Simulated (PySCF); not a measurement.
# C₂H₇GaGe: NMR shifts at several levels of theory

Aim: compute the NMR shifts of C₂H₇GaGe (`C=[C]([GaH2])[GeH3]`) at several levels, and see how far they spread and what each costs.

Computed with PySCF 2.14.0, with density-fitted response routines of our own, on a single molecule in the gas phase. Atoms count from 0, in the outputs and in this text.

1 further run of the same task is left out (for a known fault of the program). Runs told in other sessions of the task aren't counted.

### 1 The starting structure

11 atoms, charge 0, multiplicity 1; geometry from: PBE0-D3(BJ)/def2-SVP.

Bonds of the start (Å): C0–C1 1.35, C1–Ga2 1.96, C1–Ge3 1.95, C0–H4 1.10, C0–H5 1.10, Ga2–H6 1.57, Ga2–H7 1.57, Ge3–H8 1.54, Ge3–H9 1.54, Ge3–H10 1.54.

### 2 Nuclear shieldings: HF/pcSseg-2

Job settings and geometry (Å):

```
{"job": {"kind": "nmr", "xc": "HF", "basis": "pcSseg-2", "pop": false}, "charge": 0, "multiplicity": 1}
C     -0.027425     0.849714    -1.366232
C      0.113425     0.132759    -0.235320
Ga     1.928292    -0.401642     0.280120
Ge    -1.456792    -0.338072     0.813658
H     -1.003330     1.194136    -1.739852
H      0.833573     1.135846    -1.987053
H      2.193655    -1.247248     1.577941
H      3.098540     0.055888    -0.667674
H     -1.578584    -1.870521     0.930885
H     -2.724551     0.226375     0.138684
H     -1.338501     0.236869     2.239231
```

Level: GIAO HF/pcSseg-2 NMR shielding, non-relativistic, gas phase.

Started as:

```
$ OMP_NUM_THREADS=1 python probes_run.py task.json out
```

One launch serves the whole session: the jobs run in the order shown.

The log of the run:

```text
final grid: 86352 points
cycle   1  E = -4078.3641075696  dE = -1.204e+00  |g| = 8.288e-01  |ddm| = 2.275e+00
cycle   2  E = -4078.4180951179  dE = -5.399e-02  |g| = 6.039e-01  |ddm| = 5.156e-01
cycle   3  E = -4078.4385440117  dE = -2.045e-02  |g| = 7.479e-02  |ddm| = 1.649e-01
cycle   4  E = -4078.4402056296  dE = -1.662e-03  |g| = 2.270e-02  |ddm| = 9.799e-02
cycle   5  E = -4078.4403056390  dE = -1.000e-04  |g| = 9.982e-03  |ddm| = 2.102e-02
cycle   6  E = -4078.4403192597  dE = -1.362e-05  |g| = 1.129e-03  |ddm| = 7.577e-03
cycle   7  E = -4078.4403202129  dE = -9.533e-07  |g| = 4.975e-04  |ddm| = 1.940e-03
cycle   8  E = -4078.4403203542  dE = -1.413e-07  |g| = 1.338e-04  |ddm| = 8.092e-04
cycle   9  E = -4078.4403203678  dE = -1.356e-08  |g| = 4.175e-05  |ddm| = 2.603e-04
cycle  10  E = -4078.4403203687  dE = -9.404e-10  |g| = 1.556e-05  |ddm| = 7.154e-05
converged SCF energy = -4078.4403203687

GIAO shielding tensors (ppm)
atom      isotropic    diamagn.    paramagn.     s11        s22        s33       span
  0 C       24.807     248.314    -223.507   -119.241     42.981    150.683    269.924
  1 C       29.071     246.546    -217.475    -89.210    -33.967    210.390    299.599
  2 Ga    1430.056    2638.455   -1208.399   1361.906   1431.975   1496.287    134.381
  3 Ge    1656.336    2753.538   -1097.201   1543.390   1665.702   1759.917    216.527
  4 H       24.305      30.317      -6.012     20.687     22.539     29.691      9.004
  5 H       24.580      30.015      -5.435     20.979     22.536     30.225      9.246
  6 H       26.283      29.163      -2.880     21.152     22.335     35.361     14.209
  7 H       26.452      28.949      -2.497     21.591     21.844     35.920     14.330
  8 H       27.624      29.493      -1.869     21.696     23.212     37.964     16.269
  9 H       27.745      29.341      -1.596     21.810     23.252     38.172     16.363
 10 H       27.625      29.491      -1.866     21.700     23.205     37.970     16.270
```

Run time: 32 s. Hardware: 1 thread of Arm Neoverse V1, shared host; peak memory 1.2 GiB.

The references, computed at this level on geometries of the same kind, shield at (ppm): ¹H TMS 31.68, ¹³C TMS 191.5, ⁷³Ge GeMe4 1493, ⁷¹Ga GaH4- 1831. Their shielding less the atom's gives the shift. The references are single molecules in the gas phase. Shifts against hydride references such as AlH4− lie on their own scale. Atoms listed in one row are averaged.

```tsv
atoms	environment	σ (ppm)	δ (ppm)
C0	terminal =CH2 carbon	24.8	166.7
C1	fully substituted alkene carbon	29.1	162.4
H4	hydrogen on a terminal =CH2 carbon	24.31	7.38
H5	hydrogen on a terminal =CH2 carbon	24.58	7.10
H6, H7	hydrogen on a Ga bonded to C	26.37	5.31
H8, H9, H10	hydrogen on a germanium bonded to C	27.66	4.02
Ga2	Ga bonded to C, 2 H	1430	401
Ge3	germanium bonded to C, 3 H	1656	-164
```

### 3 Nuclear shieldings: LDA/pcSseg-2

The job, as its differences from that of step 2:

```diff
@@ -1,2 +1,2 @@
-{"job": {"kind": "nmr", "xc": "HF", "basis": "pcSseg-2", "pop": false}, "charge": 0, "multiplicity": 1}
+{"job": {"kind": "nmr", "xc": "LDA", "basis": "pcSseg-2", "pop": false}, "charge": 0, "multiplicity": 1}
 C     -0.027425     0.849714    -1.366232
```

With the program's defaults for keys left out, this is: GIAO LDA/pcSseg-2 NMR shielding, non-relativistic, gas phase.

The log of the run:

```text
coarse grid: 42496 points
cycle   1  E = -4075.1778581598  dE = -1.070e+00  |g| = 2.099e+00  |ddm| = 2.488e+00
cycle   2  E = -4074.4524495681  dE =  7.254e-01  |g| = 3.291e+00  |ddm| = 1.574e+00
cycle   3  E = -4075.3762768405  dE = -9.238e-01  |g| = 4.597e-01  |ddm| = 1.406e+00
cycle   4  E = -4075.4196348279  dE = -4.336e-02  |g| = 2.207e-01  |ddm| = 4.890e-01
cycle   5  E = -4075.4306235988  dE = -1.099e-02  |g| = 4.725e-02  |ddm| = 1.598e-01
cycle   6  E = -4075.4308770244  dE = -2.534e-04  |g| = 3.062e-02  |ddm| = 3.836e-02
cycle   7  E = -4075.4310745480  dE = -1.975e-04  |g| = 1.009e-02  |ddm| = 2.254e-02
cycle   8  E = -4075.4311007870  dE = -2.624e-05  |g| = 2.904e-03  |ddm| = 7.589e-03
cycle   9  E = -4075.4311020711  dE = -1.284e-06  |g| = 4.232e-04  |ddm| = 2.038e-03
final grid: 86352 points
cycle  10  E = -4075.4310808060  dE =  1.960e-08  |g| = 7.022e-04  |ddm| = 2.783e-03
cycle  11  E = -4075.4310805427  dE =  2.633e-07  |g| = 1.320e-03  |ddm| = 1.377e-03
cycle  12  E = -4075.4310809009  dE = -3.582e-07  |g| = 2.302e-04  |ddm| = 8.832e-04
cycle  13  E = -4075.4310809132  dE = -1.231e-08  |g| = 6.659e-05  |ddm| = 1.490e-04
cycle  14  E = -4075.4310809144  dE = -1.253e-09  |g| = 1.057e-05  |ddm| = 5.291e-05
cycle  15  E = -4075.4310809144  dE = -2.456e-11  |g| = 2.310e-06  |ddm| = 8.339e-06
converged SCF energy = -4075.4310809144

GIAO shielding tensors (ppm)
atom      isotropic    diamagn.    paramagn.     s11        s22        s33       span
  0 C        8.401     250.147    -241.746   -105.424      2.246    128.380    233.804
  1 C       -3.525     247.091    -250.616   -112.707    -70.210    172.343    285.050
  2 Ga     984.196    2638.837   -1654.642    759.024    937.188   1256.375    497.351
  3 Ge    1447.002    2756.436   -1309.434   1285.450   1455.213   1600.342    314.892
  4 H       23.083      29.913      -6.830     19.727     22.010     27.513      7.786
  5 H       23.511      29.602      -6.090     20.645     22.035     27.854      7.209
  6 H       23.719      27.591      -3.872     19.448     19.754     31.954     12.506
  7 H       23.998      27.437      -3.440     18.784     20.627     32.582     13.798
  8 H       25.943      27.920      -1.976     20.059     21.656     36.114     16.055
  9 H       26.329      27.851      -1.521     20.707     21.661     36.620     15.912
 10 H       25.945      27.918      -1.973     20.065     21.650     36.119     16.054
```

Run time: 58 s. Hardware: 1 thread of Arm Neoverse V1, shared host; peak memory 1 GiB.

Key values: δ C1 183.8, C0 171.9, Ga2 677, Ge3 -219, H4 7.69, H5 7.26 ppm.

### 4 Shielding tensors: PBE/pcSseg-2

The job, as its differences from that of step 3:

```diff
@@ -1,2 +1,2 @@
-{"job": {"kind": "nmr", "xc": "LDA", "basis": "pcSseg-2", "pop": false}, "charge": 0, "multiplicity": 1}
+{"job": {"kind": "nmr", "xc": "PBE", "basis": "pcSseg-2", "pop": false}, "charge": 0, "multiplicity": 1}
 C     -0.027425     0.849714    -1.366232
```

Level: GIAO PBE/pcSseg-2 NMR shielding, non-relativistic, gas phase.

The log of the run:

```text
coarse grid: 42496 points
cycle   1  E = -4081.3887476768  dE = -1.068e+00  |g| = 1.960e+00  |ddm| = 2.405e+00
cycle   2  E = -4080.7670640761  dE =  6.217e-01  |g| = 3.060e+00  |ddm| = 1.533e+00
cycle   3  E = -4081.5819626301  dE = -8.149e-01  |g| = 3.938e-01  |ddm| = 1.318e+00
cycle   4  E = -4081.6118824057  dE = -2.992e-02  |g| = 2.052e-01  |ddm| = 4.370e-01
cycle   5  E = -4081.6214578990  dE = -9.575e-03  |g| = 3.960e-02  |ddm| = 1.484e-01
cycle   6  E = -4081.6216077143  dE = -1.498e-04  |g| = 2.847e-02  |ddm| = 3.355e-02
cycle   7  E = -4081.6217975755  dE = -1.899e-04  |g| = 7.567e-03  |ddm| = 2.090e-02
cycle   8  E = -4081.6218114736  dE = -1.390e-05  |g| = 2.205e-03  |ddm| = 5.695e-03
cycle   9  E = -4081.6218122658  dE = -7.922e-07  |g| = 3.526e-04  |ddm| = 1.665e-03
final grid: 86352 points
cycle  10  E = -4081.6218001620  dE =  4.355e-09  |g| = 6.021e-04  |ddm| = 2.927e-03
cycle  11  E = -4081.6217999700  dE =  1.920e-07  |g| = 1.109e-03  |ddm| = 1.183e-03
cycle  12  E = -4081.6218002349  dE = -2.650e-07  |g| = 1.735e-04  |ddm| = 7.577e-04
cycle  13  E = -4081.6218002420  dE = -7.000e-09  |g| = 5.094e-05  |ddm| = 1.150e-04
cycle  14  E = -4081.6218002427  dE = -7.367e-10  |g| = 7.278e-06  |ddm| = 4.129e-05
converged SCF energy = -4081.6218002427

GIAO shielding tensors (ppm)
atom      isotropic    diamagn.    paramagn.     s11        s22        s33       span
  0 C       14.493     250.945    -236.452    -99.652     13.795    129.336    228.989
  1 C        5.373     246.479    -241.106    -99.175    -59.099    174.394    273.569
  2 Ga    1094.665    2639.142   -1544.478    927.691   1060.709   1295.594    367.903
  3 Ge    1477.584    2756.340   -1278.756   1331.008   1487.682   1614.061    283.052
  4 H       23.611      30.286      -6.674     20.340     22.506     27.988      7.648
  5 H       23.981      29.895      -5.914     21.009     22.525     28.408      7.399
  6 H       24.585      28.419      -3.835     20.206     20.546     33.002     12.797
  7 H       24.851      28.237      -3.385     19.605     21.308     33.642     14.037
  8 H       26.616      28.764      -2.149     20.788     22.368     36.691     15.903
  9 H       26.960      28.728      -1.768     21.385     22.350     37.145     15.760
 10 H       26.617      28.763      -2.145     20.793     22.362     36.696     15.903
```

Run time: 60 s. Hardware: 1 thread of Arm Neoverse V1, shared host; peak memory 1 GiB.

Key values: δ C1 174.0, C0 164.9, Ga2 582, Ge3 -208, H4 7.57, H5 7.20 ppm.

### 5 NMR shieldings: BLYP/pcSseg-2

The job, as its differences from that of step 4:

```diff
@@ -1,2 +1,2 @@
-{"job": {"kind": "nmr", "xc": "PBE", "basis": "pcSseg-2", "pop": false}, "charge": 0, "multiplicity": 1}
+{"job": {"kind": "nmr", "xc": "BLYP", "basis": "pcSseg-2", "pop": false}, "charge": 0, "multiplicity": 1}
 C     -0.027425     0.849714    -1.366232
```

Level: GIAO BLYP/pcSseg-2 NMR shielding, non-relativistic, gas phase.

The log of the run:

```text
coarse grid: 42496 points
cycle   1  E = -4082.1835634465  dE = -1.040e+00  |g| = 2.010e+00  |ddm| = 2.395e+00
cycle   2  E = -4081.4422724963  dE =  7.413e-01  |g| = 3.213e+00  |ddm| = 1.632e+00
cycle   3  E = -4082.3815692931  dE = -9.393e-01  |g| = 4.418e-01  |ddm| = 1.434e+00
cycle   4  E = -4082.4247499509  dE = -4.318e-02  |g| = 2.141e-01  |ddm| = 4.889e-01
cycle   5  E = -4082.4349791939  dE = -1.023e-02  |g| = 4.672e-02  |ddm| = 1.537e-01
cycle   6  E = -4082.4352029688  dE = -2.238e-04  |g| = 3.292e-02  |ddm| = 4.038e-02
cycle   7  E = -4082.4354548547  dE = -2.519e-04  |g| = 8.668e-03  |ddm| = 2.431e-02
cycle   8  E = -4082.4354732262  dE = -1.837e-05  |g| = 2.809e-03  |ddm| = 6.744e-03
cycle   9  E = -4082.4354743983  dE = -1.172e-06  |g| = 4.131e-04  |ddm| = 1.931e-03
final grid: 86352 points
cycle  10  E = -4082.4354505994  dE =  1.495e-08  |g| = 6.510e-04  |ddm| = 3.099e-03
cycle  11  E = -4082.4354503873  dE =  2.121e-07  |g| = 1.141e-03  |ddm| = 1.365e-03
cycle  12  E = -4082.4354506971  dE = -3.098e-07  |g| = 1.450e-04  |ddm| = 8.805e-04
cycle  13  E = -4082.4354507029  dE = -5.875e-09  |g| = 2.766e-05  |ddm| = 1.183e-04
cycle  14  E = -4082.4354507031  dE = -1.255e-10  |g| = 8.129e-06  |ddm| = 2.039e-05
converged SCF energy = -4082.4354507031

GIAO shielding tensors (ppm)
atom      isotropic    diamagn.    paramagn.     s11        s22        s33       span
  0 C       12.400     249.703    -237.303   -102.780     14.921    125.058    227.837
  1 C       -2.748     247.601    -250.349   -108.620    -67.488    167.865    276.486
  2 Ga    1071.326    2638.593   -1567.267    906.163   1024.114   1283.700    377.537
  3 Ge    1450.502    2755.271   -1304.769   1303.509   1461.707   1586.289    282.781
  4 H       23.933      30.643      -6.710     20.735     22.840     28.225      7.490
  5 H       24.305      30.349      -6.044     21.376     22.855     28.684      7.309
  6 H       24.775      28.449      -3.674     20.438     20.720     33.168     12.731
  7 H       25.063      28.354      -3.291     19.826     21.544     33.818     13.992
  8 H       26.856      28.751      -1.894     21.082     22.635     36.852     15.770
  9 H       27.206      28.803      -1.598     21.692     22.644     37.282     15.590
 10 H       26.858      28.749      -1.891     21.087     22.629     36.857     15.770
```

Run time: 60 s. Hardware: 1 thread of Arm Neoverse V1, shared host; peak memory 1.1 GiB.

In short: δ C1 177.8, C0 162.6, Ga2 589, Ge3 -213, H4 7.44, H5 7.07 ppm.

### 6 NMR shieldings: BP86/pcSseg-2

The job, as its differences from that of step 5:

```diff
@@ -1,2 +1,2 @@
-{"job": {"kind": "nmr", "xc": "BLYP", "basis": "pcSseg-2", "pop": false}, "charge": 0, "multiplicity": 1}
+{"job": {"kind": "nmr", "xc": "BP86", "basis": "pcSseg-2", "pop": false}, "charge": 0, "multiplicity": 1}
 C     -0.027425     0.849714    -1.366232
```

With the program's defaults for keys left out, this is: GIAO BP86/pcSseg-2 NMR shielding, non-relativistic, gas phase.

The log of the run:

```text
coarse grid: 42496 points
cycle   1  E = -4082.6544367539  dE = -1.062e+00  |g| = 1.953e+00  |ddm| = 2.378e+00
cycle   2  E = -4082.0380527980  dE =  6.164e-01  |g| = 3.059e+00  |ddm| = 1.515e+00
cycle   3  E = -4082.8468832287  dE = -8.088e-01  |g| = 3.885e-01  |ddm| = 1.300e+00
cycle   4  E = -4082.8757033931  dE = -2.882e-02  |g| = 2.036e-01  |ddm| = 4.277e-01
cycle   5  E = -4082.8850777991  dE = -9.374e-03  |g| = 3.850e-02  |ddm| = 1.442e-01
cycle   6  E = -4082.8852116706  dE = -1.339e-04  |g| = 2.799e-02  |ddm| = 3.296e-02
cycle   7  E = -4082.8853975762  dE = -1.859e-04  |g| = 7.179e-03  |ddm| = 2.032e-02
cycle   8  E = -4082.8854101405  dE = -1.256e-05  |g| = 2.176e-03  |ddm| = 5.426e-03
cycle   9  E = -4082.8854108891  dE = -7.485e-07  |g| = 3.648e-04  |ddm| = 1.608e-03
final grid: 86352 points
cycle  10  E = -4082.8853927335  dE =  6.068e-08  |g| = 6.089e-04  |ddm| = 2.905e-03
cycle  11  E = -4082.8853926183  dE =  1.153e-07  |g| = 1.132e-03  |ddm| = 1.225e-03
cycle  12  E = -4082.8853928394  dE = -2.211e-07  |g| = 1.778e-04  |ddm| = 7.867e-04
cycle  13  E = -4082.8853928895  dE = -5.015e-08  |g| = 5.153e-05  |ddm| = 1.176e-04
cycle  14  E = -4082.8853928903  dE = -7.640e-10  |g| = 7.756e-06  |ddm| = 4.153e-05
converged SCF energy = -4082.8853928903

GIAO shielding tensors (ppm)
atom      isotropic    diamagn.    paramagn.     s11        s22        s33       span
  0 C       14.854     250.694    -235.840    -98.955     14.557    128.960    227.914
  1 C        5.506     247.775    -242.269    -98.240    -57.911    172.669    270.909
  2 Ga    1078.789    2639.088   -1560.299    909.803   1037.033   1289.531    379.728
  3 Ge    1467.003    2756.135   -1289.132   1322.663   1476.416   1601.929    279.266
  4 H       23.695      30.367      -6.672     20.450     22.564     28.071      7.621
  5 H       24.055      29.982      -5.927     21.091     22.581     28.492      7.401
  6 H       24.576      28.324      -3.748     20.221     20.528     32.978     12.756
  7 H       24.839      28.189      -3.351     19.597     21.307     33.612     14.015
  8 H       26.636      28.632      -1.995     20.820     22.388     36.701     15.882
  9 H       26.976      28.649      -1.672     21.398     22.374     37.157     15.760
 10 H       26.638      28.630      -1.992     20.825     22.381     36.707     15.882
```

Wall time 60 s (1 thread of Arm Neoverse V1, shared host); peak memory 1.1 GiB.

This run: δ C1 173.7, C0 164.3, Ga2 586, Ge3 -208, H4 7.54, H5 7.18 ppm.

### 7 Shielding tensors: OPBE/pcSseg-2

The job, as its differences from that of step 6:

```diff
@@ -1,2 +1,2 @@
-{"job": {"kind": "nmr", "xc": "BP86", "basis": "pcSseg-2", "pop": false}, "charge": 0, "multiplicity": 1}
+{"job": {"kind": "nmr", "xc": "OPBE", "basis": "pcSseg-2", "pop": false}, "charge": 0, "multiplicity": 1}
 C     -0.027425     0.849714    -1.366232
```

With the program's defaults for keys left out, this is: GIAO OPBE/pcSseg-2 NMR shielding, non-relativistic, gas phase.

The log of the run:

```text
coarse grid: 42496 points
cycle   1  E = -4083.2958694602  dE = -1.174e+00  |g| = 1.449e+00  |ddm| = 2.473e+00
cycle   2  E = -4082.9881078977  dE =  3.078e-01  |g| = 2.111e+00  |ddm| = 1.304e+00
cycle   3  E = -4083.4134425651  dE = -4.253e-01  |g| = 2.944e-01  |ddm| = 1.082e+00
cycle   4  E = -4083.4271942479  dE = -1.375e-02  |g| = 1.443e-01  |ddm| = 3.180e-01
cycle   5  E = -4083.4313171404  dE = -4.123e-03  |g| = 2.022e-02  |ddm| = 1.136e-01
cycle   6  E = -4083.4313351557  dE = -1.802e-05  |g| = 1.688e-02  |ddm| = 2.621e-02
cycle   7  E = -4083.4314056690  dE = -7.051e-05  |g| = 4.235e-03  |ddm| = 1.212e-02
cycle   8  E = -4083.4314100657  dE = -4.397e-06  |g| = 1.129e-03  |ddm| = 2.854e-03
final grid: 86352 points
cycle   9  E = -4083.4314331165  dE =  7.845e-07  |g| = 2.253e-03  |ddm| = 4.108e-03
cycle  10  E = -4083.4314281284  dE =  4.988e-06  |g| = 4.955e-03  |ddm| = 4.153e-03
cycle  11  E = -4083.4314340648  dE = -5.936e-06  |g| = 8.513e-04  |ddm| = 3.083e-03
cycle  12  E = -4083.4314342338  dE = -1.690e-07  |g| = 3.815e-05  |ddm| = 5.630e-04
cycle  13  E = -4083.4314342343  dE = -4.356e-10  |g| = 1.329e-05  |ddm| = 4.352e-05
converged SCF energy = -4083.4314342343

GIAO shielding tensors (ppm)
atom      isotropic    diamagn.    paramagn.     s11        s22        s33       span
  0 C       24.318     253.479    -229.161    -88.269     23.541    137.682    225.952
  1 C       23.294     242.780    -219.486    -75.414    -37.795    183.090    258.504
  2 Ga    1196.879    2641.787   -1444.907   1067.985   1196.909   1325.744    257.759
  3 Ge    1508.844    2759.186   -1250.342   1372.529   1519.129   1634.875    262.347
  4 H       23.630      29.962      -6.332     20.365     22.456     28.069      7.704
  5 H       23.918      29.332      -5.414     20.895     22.481     28.379      7.484
  6 H       25.038      29.150      -4.112     20.474     20.998     33.642     13.168
  7 H       25.256      28.706      -3.450     20.056     21.454     34.258     14.202
  8 H       26.745      29.453      -2.708     20.919     22.500     36.815     15.896
  9 H       27.039      29.253      -2.214     21.423     22.462     37.234     15.811
 10 H       26.746      29.451      -2.705     20.924     22.494     36.820     15.896
```

It took 57 s on 1 thread of Arm Neoverse V1, shared host; peak memory 1.1 GiB.

This run: δ C1 161.1, C0 160.1, Ga2 498, Ge3 -194, H4 7.57, H5 7.28 ppm.

### 8 Shielding tensors: KT2/pcSseg-2

The job, as its differences from that of step 7:

```diff
@@ -1,2 +1,2 @@
-{"job": {"kind": "nmr", "xc": "OPBE", "basis": "pcSseg-2", "pop": false}, "charge": 0, "multiplicity": 1}
+{"job": {"kind": "nmr", "xc": "KT2", "basis": "pcSseg-2", "pop": false}, "charge": 0, "multiplicity": 1}
 C     -0.027425     0.849714    -1.366232
```

Level: GIAO KT2/pcSseg-2 NMR shielding, non-relativistic, gas phase.

The log of the run:

```text
coarse grid: 42496 points
cycle   1  E = -4100.3754174655  dE = -1.126e+00  |g| = 9.825e-01  |ddm| = 2.375e+00
cycle   2  E = -4100.1152201214  dE =  2.602e-01  |g| = 1.510e+00  |ddm| = 1.110e+00
cycle   3  E = -4100.4430473187  dE = -3.278e-01  |g| = 2.684e-01  |ddm| = 9.565e-01
cycle   4  E = -4100.4598605367  dE = -1.681e-02  |g| = 1.220e-01  |ddm| = 2.951e-01
cycle   5  E = -4100.4627955960  dE = -2.935e-03  |g| = 1.892e-02  |ddm| = 8.557e-02
cycle   6  E = -4100.4628499178  dE = -5.432e-05  |g| = 8.916e-03  |ddm| = 1.691e-02
cycle   7  E = -4100.4628588989  dE = -8.981e-06  |g| = 3.708e-03  |ddm| = 6.150e-03
cycle   8  E = -4100.4628617379  dE = -2.839e-06  |g| = 1.461e-03  |ddm| = 2.975e-03
final grid: 86352 points
cycle   9  E = -4100.4628285226  dE =  3.536e-06  |g| = 3.848e-03  |ddm| = 4.120e-03
cycle  10  E = -4100.4628013041  dE =  2.722e-05  |g| = 1.050e-02  |ddm| = 8.824e-03
cycle  11  E = -4100.4628326537  dE = -3.135e-05  |g| = 4.828e-04  |ddm| = 6.528e-03
cycle  12  E = -4100.4628326861  dE = -3.241e-08  |g| = 3.355e-05  |ddm| = 2.578e-04
cycle  13  E = -4100.4628326864  dE = -3.138e-10  |g| = 1.181e-05  |ddm| = 3.734e-05
converged SCF energy = -4100.4628326864

GIAO shielding tensors (ppm)
atom      isotropic    diamagn.    paramagn.     s11        s22        s33       span
  0 C       26.125     251.687    -225.562    -80.281     28.000    130.656    210.937
  1 C       19.670     248.017    -228.347    -79.325    -38.039    176.373    255.697
  2 Ga    1157.130    2643.741   -1486.611    995.591   1121.207   1354.593    359.002
  3 Ge    1534.995    2761.145   -1226.150   1397.690   1539.784   1667.512    269.821
  4 H       23.764      30.386      -6.623     20.918     22.405     27.969      7.051
  5 H       24.181      29.942      -5.761     21.337     22.439     28.768      7.432
  6 H       24.655      28.251      -3.596     20.285     20.690     32.989     12.705
  7 H       24.925      28.229      -3.304     19.740     21.378     33.657     13.917
  8 H       26.656      28.673      -2.018     20.868     22.421     36.678     15.810
  9 H       27.009      28.750      -1.741     21.487     22.430     37.108     15.621
 10 H       26.657      28.672      -2.015     20.873     22.415     36.684     15.810
```

Run time: 58 s. Hardware: 1 thread of Arm Neoverse V1, shared host; peak memory 1.1 GiB.

This run: δ C1 162.6, C0 156.2, Ga2 563, Ge3 -204, H4 7.41, H5 7.00 ppm.

(Part 1 of 2 ends here.)
